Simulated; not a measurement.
Debugging vertical energies of changing the electron count of GaH (charge +1) (unnamed code through its Python package).

The script reads `gah.xyz`:
```text
2

Ga    0.00000    0.00000    0.00000
H     0.00000    0.00000    0.00000
```

`ip_gah.py`:
```python
'''Vertical ionisation energy of GaH(+).'''

import dft


def total_energy(molecule, charge=0, unpaired=0):
    calc = (
        molecule.calculation()
        .basis(gaussian='6-31G*')
        .functional('r2scan', dispersion='d3bj')
    )
    if charge:
        calc = calc.charge(charge)
    if unpaired:
        calc = calc.spin('collinear', total=unpaired)
    report = calc.run(threads=1).report
    if report['published_state_doubts']:
        print('  doubts:', report['published_state_doubts'])
    return report['free_energy_ev']

geometry = dft.Crystal.molecule_from_extxyz('gah.xyz')

# total-energy differences at one geometry
parent = total_energy(geometry, 1, 1)
cation = total_energy(geometry, 2, 0)
print(f'E(N)   = {parent:.5f} eV')
print(f'E(N-1) = {cation:.5f} eV  (0 unpaired)')
print(f'vertical ionisation energy {cation - parent:.3f} eV')
other = total_energy(geometry, 2, 2)
print(f'to the state with 2 unpaired electrons: {other - parent:.3f} eV')
```

`python ip_gah.py` gives:
```text
Traceback (most recent call last):
  File "ip_gah.py", line 24, in <module>
    parent = total_energy(geometry, 1, 1)
  File "ip_gah.py", line 16, in total_energy
    report = calc.run(threads=1).report
             ~~~~~~~~^^^^^^^^^^^
  ...
dft.GaussianBasisError: two nuclei lie on one point
```
(Library frames cut from the traceback.)

What is wrong, and how is it mended?

The correction:

```diff
--- gah.xyz
+++ gah.xyz
@@ -4 +4 @@
-H     0.00000    0.00000    0.00000
+H     0.00000    0.00000    1.62500
```

With that change:

Running `python ip_gah.py` prints:
```text
DeckWarning: the engine holds no damping parameters fitted to this dispersion correction and functional, so the run takes those fitted to r2scan beside the three-body term, which d3bj leaves out (hamiltonian.dispersion, under Limitations)
E(N)   = -52376.82394 eV
E(N-1) = -52359.13497 eV  (0 unpaired)
vertical ionisation energy 17.689 eV
to the state with 2 unpaired electrons: 21.478 eV
```
(Warnings from the package without file and line.)

Reading the output:
- Total energies depend on the basis set; only differences at equal settings carry meaning.
- The geometry is a force-field or estimated start, not a minimum of this method, and the basis set is short of its limit. All parts are taken at fixed geometry, without zero-point energy. At an unrelaxed start these energies can be a whole eV from those at the minimum, and a small affinity can change sign.
- The run takes the species as open-shell (spin multiplicity 2), which needn't be its ground state.
- Only the spin states typed were run; another state of an ion can lie lower, by up to an eV or two.
- A dispersion term here runs with damping parameters fitted for another variant or functional.
- Timing: 4.2 s on 1 thread of Arm Neoverse V2 (shared host), peak memory 0.17 GiB.
